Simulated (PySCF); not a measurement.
# From one method to the next for NaCd, part 2 of 3

PySCF 2.14.0; each run moves one setting of the base script, with the edits that it forces.

## Step 3: NEVPT2 (ROHF)

Edit 1 changes step after the SCF: gradient → nevpt2; SCF type: UHF → ROHF; active space: none → 5 electrons in 4 orbitals.

input.py

```python
from pyscf import gto, scf, mcscf, mrpt

mol = gto.M(
    atom='Na 0 0 0; Cd 0 0 2.678',
    basis='def2-svpd',
    ecp={'Cd': 'def2-svpd'},
    charge=0,
    spin=1,
    verbose=4,
)
mf = scf.ROHF(mol)
mf.kernel()
mc = mcscf.CASSCF(mf, 4, 5)
mc.kernel()
mc.analyze()
mrpt.NEVPT(mc).kernel()
mf.dip_moment()
print('orbital energies (hartree):', mf.mo_energy[..., max(0, mol.nelec[1]-3):mol.nelec[0]+3].round(4))
```

On the command line:

```console
OMP_NUM_THREADS=1 python input.py
```

Output:

```text
[lines on the frontier levels of each cycle are left out]
[... 20 set-up lines left out, the same as in an earlier log ...]
******** <class 'pyscf.scf.rohf.ROHF'> ********
method = ROHF
[... 12 set-up lines left out, the same as in an earlier log ...]
num. doubly occ = 15  num. singly occ = 1
[... 1 set-up line left out, the same as in an earlier log ...]
init E= -314.03535532858
cycle= 1 E= -328.084985219393  delta_E=  -14  |g|= 1.45  |ddm|= 2.46
cycle= 2 E= -328.375177176233  delta_E= -0.29  |g|= 1.07  |ddm|= 2.81
cycle= 3 E= -328.612131330284  delta_E= -0.237  |g|= 0.0479  |ddm|= 1.07
cycle= 4 E= -328.61692704438  delta_E= -0.0048  |g|= 0.0168  |ddm|= 0.43
cycle= 5 E= -328.61769757201  delta_E= -0.000771  |g|= 0.00901  |ddm|= 0.203
cycle= 6 E= -328.617812174894  delta_E= -0.000115  |g|= 0.00255  |ddm|= 0.0906
cycle= 7 E= -328.617823676398  delta_E= -1.15e-05  |g|= 0.00112  |ddm|= 0.0222
cycle= 8 E= -328.617824180374  delta_E= -5.04e-07  |g|= 0.000121  |ddm|= 0.00248
cycle= 9 E= -328.617824194636  delta_E= -1.43e-08  |g|= 2.26e-05  |ddm|= 0.000507
cycle= 10 E= -328.61782419566  delta_E= -1.02e-09  |g|= 5.1e-06  |ddm|= 0.000132
cycle= 11 E= -328.617824195823  delta_E= -1.63e-10  |g|= 2.46e-06  |ddm|= 4.52e-05
Extra cycle  E= -328.617824195853  delta_E= -3.02e-11  |g|= 1.58e-06  |ddm|= 1.5e-05
converged SCF energy = -328.617824195853

******** <class 'pyscf.mcscf.mc1step.CASSCF'> ********
CAS (3e+2e, 4o), ncore = 13, nvir = 35
max_cycle_macro = 50
max_cycle_micro = 4
conv_tol = 1e-07
conv_tol_grad = None
orbital rotation max_stepsize = 0.02
orbital rotation threshold for CI restart = 0.01
augmented hessian ah_max_cycle = 30
augmented hessian ah_conv_tol = 1e-12
augmented hessian ah_linear dependence = 1e-14
augmented hessian ah_level shift = 1e-08
augmented hessian ah_start_tol = 2.5
augmented hessian ah_start_cycle = 3
augmented hessian ah_grad_trust_region = 3
kf_trust_region = 3
kf_interval = 4
ci_response_space = 4
ci_grad_trust_region = 3
with_dep4 0
natorb = False
canonicalization = True
sorting_mo_energy = False
ao2mo_level = 2
internal_rotation = False
******** <class 'pyscf.fci.direct_spin1.FCISolver'> ********
max. cycles = 50
conv_tol = 1e-08
davidson only = False
linear dependence = 1e-12
level shift = 0.001
max iter space = 12
nroots = 1
pspace_size = 400
spin = None
CASCI E = -328.618721943228  S^2 = 0.7500000
Set conv_tol_grad to 0.000316228
macro iter   1 ( 21 JK    4 micro), CASSCF E = -328.625888406994  dE = -7.16646377e-03  S^2 = 0.7500000
               |grad[o]|=0.00333  |grad[c]|=0.0143  |ddm|=0.0337  |maxRot[o]|=0.301
macro iter   2 ( 21 JK    4 micro), CASSCF E = -328.629014141650  dE = -3.12573466e-03  S^2 = 0.7500000
               |grad[o]|=0.0128  |grad[c]|=0.011  |ddm|=0.0129  |maxRot[o]|= 0.28
macro iter   3 ( 21 JK    4 micro), CASSCF E = -328.629613117469  dE = -5.98975819e-04  S^2 = 0.7500000
               |grad[o]|=0.00669  |grad[c]|=0.00828  |ddm|=0.00489  |maxRot[o]|=0.0732
macro iter   4 ( 21 JK    4 micro), CASSCF E = -328.629646586935  dE = -3.34694657e-05  S^2 = 0.7500000
               |grad[o]|=0.00205  |grad[c]|=0.00863  |ddm|=0.00101  |maxRot[o]|=0.0143
macro iter   5 ( 17 JK    4 micro), CASSCF E = -328.629658624573  dE = -1.20376377e-05  S^2 = 0.7500000
               |grad[o]|=0.00148  |grad[c]|=0.00865  |ddm|=0.000507  |maxRot[o]|=0.0699
macro iter   6 (  7 JK    2 micro), CASSCF E = -328.629665661491  dE = -7.03691819e-06  S^2 = 0.7500000
               |grad[o]|=0.00113  |grad[c]|=0.0069  |ddm|=0.00035  |maxRot[o]|=0.0699
macro iter   7 (  7 JK    2 micro), CASSCF E = -328.629670295234  dE = -4.63374283e-06  S^2 = 0.7500000
               |grad[o]|=0.00081  |grad[c]|=0.00697  |ddm|=0.000335  |maxRot[o]|=0.0699
macro iter   8 (  7 JK    2 micro), CASSCF E = -328.629672728955  dE = -2.43372153e-06  S^2 = 0.7500000
               |grad[o]|=0.000512  |grad[c]|=0.00686  |ddm|=0.000354  |maxRot[o]|=0.0699
macro iter   9 (  4 JK    1 micro), CASSCF E = -328.629673190530  dE = -4.61575098e-07  S^2 = 0.7500000
               |grad[o]|=0.000226  |grad[c]|=0.00222  |ddm|=0.00023  |maxRot[o]|= 0.04
macro iter  10 (  3 JK    1 micro), CASSCF E = -328.629673201609  dE = -1.10782139e-08  S^2 = 0.7500000
               |grad[o]|=4.66e-05  |grad[c]|=3.7e-05  |ddm|=7.43e-05  |maxRot[o]|=0.00376
1-step CASSCF converged in  10 macro (129 JK  28 micro) steps
CASSCF canonicalization
Density matrix diagonal elements [1.99975612 1.95189097 0.99876289 0.04959003]
CASSCF energy = -328.629673201609
CASCI E = -328.629673201609  E(CI) = -5.59726482803501  S^2 = 0.7500000
Natural occ [1.99990312 1.95178599 0.99872086 0.04959003]
Natural orbital (expansion on meta-Lowdin AOs) in CAS space
               #1        #2        #3        #4
0 Na 1s         -0.00000   0.00071   0.00094  -0.00000
0 Na 2s          0.00000   0.00457   0.00772   0.00000
0 Na 3s          0.00000   0.30170   0.91860   0.00000
0 Na 4s         -0.00002  -0.02041  -0.00631   0.00000
0 Na 2px         0.00000  -0.00000   0.00000  -0.00045
0 Na 2py        -0.00000   0.00000   0.00000   0.00025
0 Na 2pz        -0.00000   0.00022  -0.00142   0.00000
0 Na 3px         0.00000  -0.00000   0.00000   0.15006
0 Na 3py        -0.00000   0.00000   0.00000  -0.08414
0 Na 3pz         0.00002   0.01364  -0.05701  -0.00000
0 Na 4px        -0.00000   0.00000  -0.00000  -0.03284
0 Na 4py         0.00000  -0.00000   0.00000   0.01842
0 Na 4pz        -0.00001  -0.02019  -0.09577   0.00000
0 Na 3dxy        0.00028  -0.00183   0.00137   0.00000
0 Na 3dyz       -0.00000   0.00000   0.00000  -0.10367
0 Na 3dz^2       0.00002   0.00464   0.05736  -0.00000
0 Na 3dxz        0.00000  -0.00000   0.00000   0.18487
0 Na 3dx2-y2     0.03241   0.00470  -0.00087   0.00000
1 Cd 4s         -0.00016  -0.02280   0.00553   0.00000
1 Cd 5s          0.00003  -0.92368   0.31478  -0.00000
1 Cd 6s          0.00001  -0.02302   0.12962   0.00000
1 Cd 7s         -0.00003   0.03723   0.04528   0.00000
1 Cd 8s          0.00004  -0.05433   0.00544  -0.00000
1 Cd 4px         0.00002  -0.00768  -0.01697   0.00000
1 Cd 4py         0.00000  -0.00000  -0.00000  -0.19205
1 Cd 4pz        -0.00000   0.00000  -0.00000   0.10770
1 Cd 5px        -0.00000  -0.00439  -0.02424   0.00000
1 Cd 5py         0.00000  -0.00000   0.00000   0.07898
1 Cd 5pz        -0.00000   0.00000   0.00000  -0.04429
1 Cd 6px         0.00000   0.01959   0.01725  -0.00000
1 Cd 6py        -0.00000   0.00000   0.00000   0.78140
1 Cd 6pz        -0.00000   0.00000  -0.00000   0.43818
1 Cd 7px         0.00002  -0.06435  -0.13985   0.00000
1 Cd 7py        -0.00000   0.00000   0.00000  -0.22030
1 Cd 7pz        -0.00000   0.00000  -0.00000  -0.12354
1 Cd 4dxy        0.00000  -0.00000   0.00000  -0.01301
1 Cd 4dyz       -0.00028   0.10085   0.03372   0.00000
1 Cd 4dz^2      -0.00000   0.00000   0.00000   0.02320
1 Cd 4dxz        0.74664   0.07952   0.00041  -0.00000
1 Cd 4dx2-y2     0.52113  -0.15405   0.00084  -0.00000
1 Cd 5dxy       -0.00000   0.00000  -0.00000  -0.00035
1 Cd 5dyz        0.00015  -0.04393  -0.02196   0.00000
1 Cd 5dz^2      -0.00000   0.00000  -0.00000  -0.00062
1 Cd 5dxz       -0.41202  -0.05036   0.00166  -0.00000
1 Cd 5dx2-y2    -0.01175  -0.00583   0.00270   0.00000
1 Cd 4f-3        0.00000  -0.00000   0.00000  -0.01283
1 Cd 4f-2       -0.00013   0.00001  -0.00003  -0.00000
1 Cd 4f-1       -0.00000   0.00000  -0.00000   0.00550
1 Cd 4f+0       -0.00000  -0.00011   0.00003  -0.00000
1 Cd 4f+1        0.00000  -0.00000  -0.00000  -0.00982
1 Cd 4f+2       -0.00017  -0.00000   0.00002   0.00000
1 Cd 4f+3       -0.00000  -0.00000   0.00000   0.00049
<mo_coeff-mcscf|mo_coeff-hf>  1      1        1.00000000
<mo_coeff-mcscf|mo_coeff-hf>  2      2        0.99999875
<mo_coeff-mcscf|mo_coeff-hf>  3      3        0.99999973
<mo_coeff-mcscf|mo_coeff-hf>  4      4        0.97746455
<mo_coeff-mcscf|mo_coeff-hf>  5      5        0.97746391
<mo_coeff-mcscf|mo_coeff-hf>  6      6        0.99999972
<mo_coeff-mcscf|mo_coeff-hf>  7      7        0.99998946
<mo_coeff-mcscf|mo_coeff-hf>  8      8        0.55256845
<mo_coeff-mcscf|mo_coeff-hf>  8      9        0.83346752
<mo_coeff-mcscf|mo_coeff-hf>  9      8        0.83346751
<mo_coeff-mcscf|mo_coeff-hf>  9      9       -0.55256845
<mo_coeff-mcscf|mo_coeff-hf>  10     10       0.89913074
<mo_coeff-mcscf|mo_coeff-hf>  10     13       0.41817421
<mo_coeff-mcscf|mo_coeff-hf>  11     11       0.90841612
<mo_coeff-mcscf|mo_coeff-hf>  11     12       0.41806712
<mo_coeff-mcscf|mo_coeff-hf>  12     11      -0.41806703
<mo_coeff-mcscf|mo_coeff-hf>  12     12       0.90841594
<mo_coeff-mcscf|mo_coeff-hf>  13     10      -0.42639901
<mo_coeff-mcscf|mo_coeff-hf>  13     13       0.84208055
<mo_coeff-mcscf|mo_coeff-hf>  14     14       0.95734211
<mo_coeff-mcscf|mo_coeff-hf>  15     15       0.97700440
<mo_coeff-mcscf|mo_coeff-hf>  16     16       0.99982498
<mo_coeff-mcscf|mo_coeff-hf>  17     17       0.56715062
<mo_coeff-mcscf|mo_coeff-hf>  17     21       0.59147095
<mo_coeff-mcscf|mo_coeff-hf>  17     29       0.49242451
<mo_coeff-mcscf|mo_coeff-hf>  18     18       0.95855882
<mo_coeff-mcscf|mo_coeff-hf>  19     17      -0.71043784
<mo_coeff-mcscf|mo_coeff-hf>  19     21       0.65252520
<mo_coeff-mcscf|mo_coeff-hf>  20     19       0.99985830
<mo_coeff-mcscf|mo_coeff-hf>  21     20       0.99991359
<mo_coeff-mcscf|mo_coeff-hf>  22     22       0.97670595
<mo_coeff-mcscf|mo_coeff-hf>  23     23       0.99994798
<mo_coeff-mcscf|mo_coeff-hf>  24     24       0.81402802
<mo_coeff-mcscf|mo_coeff-hf>  24     25       0.58081958
<mo_coeff-mcscf|mo_coeff-hf>  25     24      -0.58020577
<mo_coeff-mcscf|mo_coeff-hf>  25     25       0.81316762
<mo_coeff-mcscf|mo_coeff-hf>  26     26       0.99991508
<mo_coeff-mcscf|mo_coeff-hf>  27     21      -0.40805741
<mo_coeff-mcscf|mo_coeff-hf>  27     29       0.84592218
<mo_coeff-mcscf|mo_coeff-hf>  28     27       0.99995387
<mo_coeff-mcscf|mo_coeff-hf>  29     28       0.98948973
<mo_coeff-mcscf|mo_coeff-hf>  30     30       0.99996132
<mo_coeff-mcscf|mo_coeff-hf>  31     31       0.94879137
<mo_coeff-mcscf|mo_coeff-hf>  32     32       0.94881856
<mo_coeff-mcscf|mo_coeff-hf>  33     33      -0.50591806
<mo_coeff-mcscf|mo_coeff-hf>  33     34       0.85793012
<mo_coeff-mcscf|mo_coeff-hf>  34     33       0.86138254
<mo_coeff-mcscf|mo_coeff-hf>  34     34       0.50795399
<mo_coeff-mcscf|mo_coeff-hf>  35     35       0.99999266
<mo_coeff-mcscf|mo_coeff-hf>  36     36       0.93420045
<mo_coeff-mcscf|mo_coeff-hf>  37     37       0.93413618
<mo_coeff-mcscf|mo_coeff-hf>  38     38       0.99574917
<mo_coeff-mcscf|mo_coeff-hf>  39     39       0.99963430
<mo_coeff-mcscf|mo_coeff-hf>  40     40       0.99997858
<mo_coeff-mcscf|mo_coeff-hf>  41     41       0.75499104
<mo_coeff-mcscf|mo_coeff-hf>  41     42      -0.63233035
<mo_coeff-mcscf|mo_coeff-hf>  42     41       0.64208274
<mo_coeff-mcscf|mo_coeff-hf>  42     42       0.76663514
<mo_coeff-mcscf|mo_coeff-hf>  43     43       0.99999926
<mo_coeff-mcscf|mo_coeff-hf>  44     44       0.99999936
<mo_coeff-mcscf|mo_coeff-hf>  45     45       0.46781062
<mo_coeff-mcscf|mo_coeff-hf>  45     46      -0.58772513
<mo_coeff-mcscf|mo_coeff-hf>  45     49       0.66010029
<mo_coeff-mcscf|mo_coeff-hf>  46     45       0.78239768
<mo_coeff-mcscf|mo_coeff-hf>  46     46       0.62277915
<mo_coeff-mcscf|mo_coeff-hf>  47     48       0.41538326
<mo_coeff-mcscf|mo_coeff-hf>  47     50       0.70516352
<mo_coeff-mcscf|mo_coeff-hf>  47     51       0.44212223
<mo_coeff-mcscf|mo_coeff-hf>  48     47       0.74619070
<mo_coeff-mcscf|mo_coeff-hf>  48     48      -0.66515647
<mo_coeff-mcscf|mo_coeff-hf>  49     45      -0.41110470
<mo_coeff-mcscf|mo_coeff-hf>  49     46       0.51645453
<mo_coeff-mcscf|mo_coeff-hf>  49     49       0.75117745
<mo_coeff-mcscf|mo_coeff-hf>  50     47       0.55503077
<mo_coeff-mcscf|mo_coeff-hf>  50     48       0.62022304
<mo_coeff-mcscf|mo_coeff-hf>  50     50      -0.46992734
<mo_coeff-mcscf|mo_coeff-hf>  51     50      -0.53070336
<mo_coeff-mcscf|mo_coeff-hf>  51     51       0.84714396
<mo_coeff-mcscf|mo_coeff-hf>  52     52       1.00000000
** Largest CI components **
  [alpha occ-orbitals] [beta occ-orbitals]            CI coefficient
  [0 1 2]              [0 1]                           0.987449822876
  [0 2 3]              [0 3]                           0.152398391049
 ** Mulliken pop on meta-lowdin orthogonal AOs  **
 ** Mulliken pop  **
pop of  0 Na 1s           2.00000
pop of  0 Na 2s           1.99993
pop of  0 Na 3s           1.03701
pop of  0 Na 4s           0.01216
pop of  0 Na 2px          1.99999
pop of  0 Na 2py          1.99999
pop of  0 Na 2pz          1.99987
pop of  0 Na 3px          0.01135
pop of  0 Na 3py          0.01061
pop of  0 Na 3pz          0.01012
pop of  0 Na 4px          0.00650
pop of  0 Na 4py          0.00645
pop of  0 Na 4pz          0.01449
pop of  0 Na 3dxy         0.00001
pop of  0 Na 3dyz         0.03366
pop of  0 Na 3dz^2        0.01530
pop of  0 Na 3dxz         0.03480
pop of  0 Na 3dx2-y2      0.00290
pop of  1 Cd 4s           1.81796
pop of  1 Cd 5s           1.83879
pop of  1 Cd 6s           0.02382
pop of  1 Cd 7s           0.06139
pop of  1 Cd 8s           0.12215
pop of  1 Cd 4px          1.97527
pop of  1 Cd 4py          1.72357
pop of  1 Cd 4pz          1.72170
pop of  1 Cd 5px          0.00303
pop of  1 Cd 5py          0.12977
pop of  1 Cd 5pz          0.12971
pop of  1 Cd 6px          0.00973
pop of  1 Cd 6py          0.06354
pop of  1 Cd 6pz          0.04300
pop of  1 Cd 7px          0.04179
pop of  1 Cd 7py          0.11450
pop of  1 Cd 7pz          0.11306
pop of  1 Cd 4dxy         1.52353
pop of  1 Cd 4dyz         1.52583
pop of  1 Cd 4dz^2        1.52364
pop of  1 Cd 4dxz         1.52989
pop of  1 Cd 4dx2-y2      1.99790
pop of  1 Cd 5dxy         0.43016
pop of  1 Cd 5dyz         0.44321
pop of  1 Cd 5dz^2        0.43006
pop of  1 Cd 5dxz         0.46678
pop of  1 Cd 5dx2-y2      0.00110
pop of  1 Cd 4f-3         0.00001
pop of  1 Cd 4f-2         0.00000
pop of  1 Cd 4f-1         0.00000
pop of  1 Cd 4f+0         0.00000
pop of  1 Cd 4f+1         0.00000
pop of  1 Cd 4f+2         0.00000
pop of  1 Cd 4f+3         0.00000
 ** Mulliken atomic charges  **
charge of    0Na =     -0.19512
charge of    1Cd =      0.19512
Mulliken spin population analysis on meta-Lowdin AOs:
 ** Mulliken pop on meta-lowdin orthogonal AOs  **
 ** Mulliken pop  **
pop of  0 Na 1s           0.00000
pop of  0 Na 2s           0.00006
pop of  0 Na 3s           0.84896
pop of  0 Na 4s           0.00004
pop of  0 Na 2px          0.00000
pop of  0 Na 2py          0.00000
pop of  0 Na 2pz          0.00000
pop of  0 Na 3px         -0.00000
pop of  0 Na 3py         -0.00000
pop of  0 Na 3pz          0.00323
pop of  0 Na 4px         -0.00000
pop of  0 Na 4py         -0.00000
pop of  0 Na 4pz          0.00920
pop of  0 Na 3dxy         0.00000
pop of  0 Na 3dyz        -0.00000
pop of  0 Na 3dz^2        0.00329
pop of  0 Na 3dxz        -0.00000
pop of  0 Na 3dx2-y2      0.00000
pop of  1 Cd 4s           0.00003
pop of  1 Cd 5s           0.09365
pop of  1 Cd 6s           0.01671
pop of  1 Cd 7s           0.00209
pop of  1 Cd 8s           0.00003
pop of  1 Cd 4px          0.00029
pop of  1 Cd 4py         -0.00000
pop of  1 Cd 4pz         -0.00000
pop of  1 Cd 5px          0.00059
pop of  1 Cd 5py         -0.00000
pop of  1 Cd 5pz         -0.00000
pop of  1 Cd 6px          0.00031
pop of  1 Cd 6py          0.00000
pop of  1 Cd 6pz          0.00000
pop of  1 Cd 7px          0.01974
pop of  1 Cd 7py         -0.00000
pop of  1 Cd 7pz         -0.00000
pop of  1 Cd 4dxy         0.00000
pop of  1 Cd 4dyz         0.00122
pop of  1 Cd 4dz^2        0.00000
pop of  1 Cd 4dxz         0.00001
pop of  1 Cd 4dx2-y2      0.00003
pop of  1 Cd 5dxy         0.00000
pop of  1 Cd 5dyz         0.00051
pop of  1 Cd 5dz^2        0.00000
pop of  1 Cd 5dxz         0.00000
pop of  1 Cd 5dx2-y2      0.00001
pop of  1 Cd 4f-3         0.00000
pop of  1 Cd 4f-2         0.00000
pop of  1 Cd 4f-1         0.00000
pop of  1 Cd 4f+0         0.00000
pop of  1 Cd 4f+1         0.00000
pop of  1 Cd 4f+2         0.00000
pop of  1 Cd 4f+3         0.00000
 ** Mulliken atomic charges  **
charge of    0Na =     10.13521
charge of    1Cd =     19.86479
spop of 0 Na 1s         0.00000
spop of 0 Na 2s         0.00006
spop of 0 Na 3s         0.84896
spop of 0 Na 4s         0.00004
spop of 0 Na 2px        0.00000
spop of 0 Na 2py        0.00000
spop of 0 Na 2pz        0.00000
spop of 0 Na 3px       -0.00000
spop of 0 Na 3py       -0.00000
spop of 0 Na 3pz        0.00323
spop of 0 Na 4px       -0.00000
spop of 0 Na 4py       -0.00000
spop of 0 Na 4pz        0.00920
spop of 0 Na 3dxy       0.00000
spop of 0 Na 3dyz      -0.00000
spop of 0 Na 3dz^2      0.00329
spop of 0 Na 3dxz      -0.00000
spop of 0 Na 3dx2-y2    0.00000
spop of 1 Cd 4s         0.00003
spop of 1 Cd 5s         0.09365
spop of 1 Cd 6s         0.01671
spop of 1 Cd 7s         0.00209
spop of 1 Cd 8s         0.00003
spop of 1 Cd 4px        0.00029
spop of 1 Cd 4py       -0.00000
spop of 1 Cd 4pz       -0.00000
spop of 1 Cd 5px        0.00059
spop of 1 Cd 5py       -0.00000
spop of 1 Cd 5pz       -0.00000
spop of 1 Cd 6px        0.00031
spop of 1 Cd 6py        0.00000
spop of 1 Cd 6pz        0.00000
spop of 1 Cd 7px        0.01974
spop of 1 Cd 7py       -0.00000
spop of 1 Cd 7pz       -0.00000
spop of 1 Cd 4dxy       0.00000
spop of 1 Cd 4dyz       0.00122
spop of 1 Cd 4dz^2      0.00000
spop of 1 Cd 4dxz       0.00001
spop of 1 Cd 4dx2-y2    0.00003
spop of 1 Cd 5dxy       0.00000
spop of 1 Cd 5dyz       0.00051
spop of 1 Cd 5dz^2      0.00000
spop of 1 Cd 5dxz       0.00000
spop of 1 Cd 5dx2-y2    0.00001
spop of 1 Cd 4f-3       0.00000
spop of 1 Cd 4f-2       0.00000
spop of 1 Cd 4f-1       0.00000
spop of 1 Cd 4f+0       0.00000
spop of 1 Cd 4f+1       0.00000
spop of 1 Cd 4f+2       0.00000
spop of 1 Cd 4f+3       0.00000
Mulliken atomic spins:
spin of  0Na =      0.86479
spin of  1Cd =      0.13521

******** <class 'pyscf.mrpt.nevpt2.NEVPT'> ********
NEVPT2 (3e+2e, 4o), ncore = 13, nvir = 35
root = 0
Natural occ [1.99990312 1.95178599 0.99872086 0.04959003]
Natural orbital (expansion on meta-Lowdin AOs) in CAS space
               #1        #2        #3        #4
0 Na 1s         -0.00000   0.00071   0.00094  -0.00000
0 Na 2s          0.00000   0.00457   0.00772   0.00000
0 Na 3s          0.00000   0.30170   0.91860   0.00000
0 Na 4s         -0.00002  -0.02041  -0.00631   0.00000
0 Na 2px         0.00000  -0.00000   0.00000  -0.00045
0 Na 2py        -0.00000   0.00000   0.00000   0.00025
0 Na 2pz        -0.00000   0.00022  -0.00142   0.00000
0 Na 3px         0.00000  -0.00000   0.00000   0.15006
0 Na 3py        -0.00000   0.00000   0.00000  -0.08414
0 Na 3pz         0.00002   0.01364  -0.05701  -0.00000
0 Na 4px        -0.00000   0.00000  -0.00000  -0.03284
0 Na 4py         0.00000  -0.00000   0.00000   0.01842
0 Na 4pz        -0.00001  -0.02019  -0.09577   0.00000
0 Na 3dxy        0.00028  -0.00183   0.00137   0.00000
0 Na 3dyz       -0.00000   0.00000   0.00000  -0.10367
0 Na 3dz^2       0.00002   0.00464   0.05736  -0.00000
0 Na 3dxz        0.00000  -0.00000   0.00000   0.18487
0 Na 3dx2-y2     0.03241   0.00470  -0.00087   0.00000
1 Cd 4s         -0.00016  -0.02280   0.00553   0.00000
1 Cd 5s          0.00003  -0.92368   0.31478  -0.00000
1 Cd 6s          0.00001  -0.02302   0.12962   0.00000
1 Cd 7s         -0.00003   0.03723   0.04528   0.00000
1 Cd 8s          0.00004  -0.05433   0.00544  -0.00000
1 Cd 4px         0.00002  -0.00768  -0.01697   0.00000
1 Cd 4py         0.00000  -0.00000  -0.00000  -0.19205
1 Cd 4pz        -0.00000   0.00000  -0.00000   0.10770
1 Cd 5px        -0.00000  -0.00439  -0.02424   0.00000
1 Cd 5py         0.00000  -0.00000   0.00000   0.07898
1 Cd 5pz        -0.00000   0.00000   0.00000  -0.04429
1 Cd 6px         0.00000   0.01959   0.01725  -0.00000
1 Cd 6py        -0.00000   0.00000   0.00000   0.78140
1 Cd 6pz        -0.00000   0.00000  -0.00000   0.43818
1 Cd 7px         0.00002  -0.06435  -0.13985   0.00000
1 Cd 7py        -0.00000   0.00000   0.00000  -0.22030
1 Cd 7pz        -0.00000   0.00000  -0.00000  -0.12354
1 Cd 4dxy        0.00000  -0.00000   0.00000  -0.01301
1 Cd 4dyz       -0.00028   0.10085   0.03372   0.00000
1 Cd 4dz^2      -0.00000   0.00000   0.00000   0.02320
1 Cd 4dxz        0.74664   0.07952   0.00041  -0.00000
1 Cd 4dx2-y2     0.52113  -0.15405   0.00084  -0.00000
1 Cd 5dxy       -0.00000   0.00000  -0.00000  -0.00035
1 Cd 5dyz        0.00015  -0.04393  -0.02196   0.00000
1 Cd 5dz^2      -0.00000   0.00000  -0.00000  -0.00062
1 Cd 5dxz       -0.41202  -0.05036   0.00166  -0.00000
1 Cd 5dx2-y2    -0.01175  -0.00583   0.00270   0.00000
1 Cd 4f-3        0.00000  -0.00000   0.00000  -0.01283
1 Cd 4f-2       -0.00013   0.00001  -0.00003  -0.00000
1 Cd 4f-1       -0.00000   0.00000  -0.00000   0.00550
1 Cd 4f+0       -0.00000  -0.00011   0.00003  -0.00000
1 Cd 4f+1        0.00000  -0.00000  -0.00000  -0.00982
1 Cd 4f+2       -0.00017  -0.00000   0.00002   0.00000
1 Cd 4f+3       -0.00000  -0.00000   0.00000   0.00049
<CAS-nat-orb|mo-hf>  14     14       0.95587813
<CAS-nat-orb|mo-hf>  15     15       0.97847527
<CAS-nat-orb|mo-hf>  16     16       0.99980293
<CAS-nat-orb|mo-hf>  17     17       0.56715062
<CAS-nat-orb|mo-hf>  17     21       0.59147095
<CAS-nat-orb|mo-hf>  17     29       0.49242451
Sr    (-1)',   E = -0.00582967701995
Si    (+1)',   E = -0.00013622353259
Sijrs (0)  ,   E = -0.21067059823623
Sijr  (+1) ,   E = -0.00448073995995
Srsi  (-1) ,   E = -0.11586890850170
Srs   (-2) ,   E = -0.02317455035593
Sij   (+2) ,   E = -0.00011251243117
Sir   (0)' ,   E = -0.00964569869411
Nevpt2 Energy = -0.369918908731630
Dipole moment(X, Y, Z, Debye):  0.00000, -0.00000,  1.34393
orbital energies (hartree): [-0.7405 -0.7405 -0.3138 -0.0623  0.0197  0.0197  0.048 ]
```

It took 4.5 s on 1 thread of Arm Neoverse V1, shared host; peak memory 0.13 GiB.

Outcome: E(SCF) = -328.617824 Eh (+0.0646 eV from the base), 11 cycles, E(CAS) − E(SCF) = -0.01185 Eh, NEVPT2 = -0.36992 Eh, μ = 1.34 D (of the SCF density).

Natural occupations of the active orbitals: 2.00, 1.95, 1.00, 0.05. All lie within 0.1 of a whole number.

(Part 2 of 3 ends here.)
